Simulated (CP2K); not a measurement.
# CH7GeSi (SMILES [SiH3][CH2][GeH2]) at GFN1-xTB

Aim: the vertical ionisation energy of CH7GeSi at GFN1-xTB, from 2 runs. 

The calculation is run with CP2K 2026.2.

1 further run of the same task is left out (set aside as unsound or not needed).

## 1. The molecule

CH7GeSi has 10 atoms, charge 0, and is taken as a doublet. As SMILES, `[SiH3][CH2][GeH2]`. Geometry: a GFN2-xTB relaxation, a rough one for these elements and not checked as a minimum. This is one conformer, not always the lowest.

Bond lengths: Si1–C2 1.900 Å, C2–Ge3 2.010 Å, Si1–H4 1.469 Å, Si1–H5 1.463 Å, Si1–H6 1.463 Å, C2–H7 1.089 Å, C2–H8 1.089 Å, Ge3–H9 1.565 Å, Ge3–H10 1.565 Å. Some angles: Si1–C2–Ge3 110.9°, Si1–C2–H7 110.5°, Si1–C2–H8 110.5°, Ge3–C2–H7 109.0°, Ge3–C2–H8 108.9°, C2–Si1–H4 107.5°, C2–Si1–H5 109.9°, C2–Si1–H6 109.9°, C2–Ge3–H9 105.2°, C2–Ge3–H10 105.2°.

## 2. A single-point energy at GFN1-xTB

File molecule.xyz:

```xyz
10

Si    -1.135490     0.427340    -0.434320
C      0.132890    -0.949060    -0.105040
Ge     1.784050    -0.206480     0.768120
H     -2.306410    -0.193980    -1.067390
H     -0.563280     1.426370    -1.337640
H     -1.535160     1.048660     0.828920
H     -0.295320    -1.715120     0.540180
H      0.416350    -1.437050    -1.036570
H      1.265940     0.619960     1.991870
H      2.236430     0.979350    -0.148140
```

File run.inp:

```
&GLOBAL
  PROJECT run
  RUN_TYPE ENERGY
  PRINT_LEVEL MEDIUM
&END GLOBAL

&FORCE_EVAL
  METHOD QUICKSTEP
  &DFT
    MULTIPLICITY 2
    LSD T
    &QS
      METHOD XTB
      EPS_DEFAULT 1.0E-10
      &XTB
        GFN_TYPE 1
        CHECK_ATOMIC_CHARGES F
      &END XTB
    &END QS
    &POISSON
      PERIODIC NONE
      POISSON_SOLVER ANALYTIC
    &END POISSON
    # self-consistent field
    &SCF
      SCF_GUESS ATOMIC
      EPS_SCF 1.0E-06
      MAX_SCF 50
      &OT
        MINIMIZER CG
        PRECONDITIONER FULL_ALL
      &END OT
      &OUTER_SCF
        EPS_SCF 1.0E-06
        MAX_SCF 5
      &END OUTER_SCF
    &END SCF
    &PRINT
      &MOMENTS
        PERIODIC F
        REFERENCE COM
        MAX_MOMENT 1
      &END MOMENTS
      &MO_CUBES
        NLUMO 1
        NHOMO -1
        WRITE_CUBE F
      &END MO_CUBES
      &HIRSHFELD OFF
      &END HIRSHFELD
    &END PRINT
  &END DFT
  # structure
  &SUBSYS
    &CELL
      ABC 16.5 15.1 15.3
      PERIODIC NONE
    &END CELL
    &TOPOLOGY
      COORD_FILE_NAME molecule.xyz
      COORD_FILE_FORMAT XYZ
      &CENTER_COORDINATES
      &END CENTER_COORDINATES
    &END TOPOLOGY
  &END SUBSYS
&END FORCE_EVAL
```

Run with:

```
$ OMP_NUM_THREADS=1 cp2k.psmp -i run.inp -o run.out
```

What it wrote:

```text
CP2K| version string:                                       CP2K version 2026.2
[...]
 GLOBAL| Method name                                                        CP2K
[...]
 GLOBAL| Run type                                                         ENERGY
[...]
                             - Atoms:                                         10
[...]
                             - Spherical basis functions:                     36
[...]
 Number of electrons:                                                         10
[...]
     1 OT CG       0.15E+00    0.1     0.07096189        -9.2326128942 -9.23E+00
[...]
    19 OT CG       0.19E+00    0.0     0.00000086        -9.3438423960 -1.60E-10
  *** SCF run converged in    19 steps ***
[...]
 TB_DIPOLE| Moment [Debye]         -0.13576149      -0.77859913      -0.19397600
 TB_DIPOLE| Derivative [a.u.]       0.00000000       0.00000000       0.00000000
[...]
 ENERGY| Total FORCE_EVAL ( QS ) energy [hartree]             -9.343842395963234
[...]
```

Run time: 2.6 s. Hardware: 1 thread of Intel Xeon Platinum 8259CL at 2.50GHz (Skylake/Cascade Lake), shared host; peak memory 0.2 GiB.

## 3. The singlet cation at the same level

molecule.xyz is that of step 2.

File mol.inp:

```
&GLOBAL
  PROJECT mol
  RUN_TYPE ENERGY
  PRINT_LEVEL MEDIUM
&END GLOBAL
&FORCE_EVAL
  METHOD Quickstep
  &DFT
    CHARGE 1
    # Quickstep
    &QS
      METHOD XTB
      EPS_DEFAULT 1.0E-10
      &XTB
        GFN_TYPE 1
        CHECK_ATOMIC_CHARGES F
      &END XTB
    &END QS
    &POISSON
      PERIODIC NONE
      POISSON_SOLVER ANALYTIC
    &END POISSON
    &SCF
      SCF_GUESS ATOMIC
      EPS_SCF 1.0E-06
      MAX_SCF 30
      &OT
        MINIMIZER DIIS
        PRECONDITIONER FULL_SINGLE_INVERSE
      &END OT
      &OUTER_SCF
        EPS_SCF 1.0E-06
        MAX_SCF 8
      &END OUTER_SCF
    &END SCF
    &PRINT
      &MOMENTS
        PERIODIC F
        REFERENCE COM
        MAX_MOMENT 1
      &END MOMENTS
      &MO_CUBES
        NLUMO 5
        NHOMO -1
        WRITE_CUBE F
      &END MO_CUBES
      &HIRSHFELD OFF
      &END HIRSHFELD
    &END PRINT
  &END DFT
  # atoms, cell and kinds
  &SUBSYS
    # vacuum box
    &CELL
      ABC 16.5 15.1 15.3
      PERIODIC NONE
    &END CELL
    &TOPOLOGY
      COORD_FILE_NAME molecule.xyz
      COORD_FILE_FORMAT XYZ
      &CENTER_COORDINATES
      &END CENTER_COORDINATES
    &END TOPOLOGY
  &END SUBSYS
&END FORCE_EVAL
```

Run with:

```
$ OMP_NUM_THREADS=1 cp2k.psmp -i mol.inp > mol.out 2>&1
```

What it wrote:

```text
CP2K| version string:                                       CP2K version 2026.2
[...]
 GLOBAL| Method name                                                        CP2K
[...]
 GLOBAL| Run type                                                         ENERGY
[...]
                             - Atoms:                                         10
[...]
                             - Spherical basis functions:                     36
[...]
 Number of electrons:                                                         18
[...]
     1 OT DIIS     0.80E-01    0.0     0.28404053        -8.5164081994 -8.52E+00
[...]
    27 OT DIIS     0.80E-01    0.0     0.00000095        -8.8796272081 -6.17E-11
  *** SCF run converged in    27 steps ***
[...]
 TB_DIPOLE| Moment [Debye]         -0.71354090      -0.22100480      -0.36230201
 TB_DIPOLE| Derivative [a.u.]       0.00000000       0.00000000       0.00000000
[...]
 ENERGY| Total FORCE_EVAL ( QS ) energy [hartree]             -8.879627208065031
[...]
```

It took 1.6 s on 1 thread of Intel Xeon Platinum 8259CL at 2.50GHz (Skylake/Cascade Lake), shared host; peak memory 0.2 GiB.

## 4. What came out

Level: GFN1-xTB.

| quantity | value |
| --- | --- |
| doublet CH7GeSi: total energy | -9.34384 Eh |
| doublet CH7GeSi: dipole moment (from atomic charges alone) | 0.81 D |
| doublet CH7GeSi: HOMO energy (highest over α and β) | -9.99 eV |
| doublet CH7GeSi: dispersion energy | -8.51 kJ/mol |
| singlet cation: total energy | -8.87963 Eh |
| singlet cation: HOMO energy | -17.19 eV |
| singlet cation: dispersion energy | -8.51 kJ/mol |
| vertical ionisation energy (to the singlet cation) | 12.632 eV |

**Reading.** Removing an electron at fixed nuclei costs 12.63 eV (291 kcal/mol). Only the singlet of the ionised species was computed; a triplet could lie lower. No empirical shift is applied, and without it xTB methods put this difference several eV too high. The dipole (doublet CH7GeSi) comes from point charges on the atoms alone, without atomic dipoles, so it is partial.
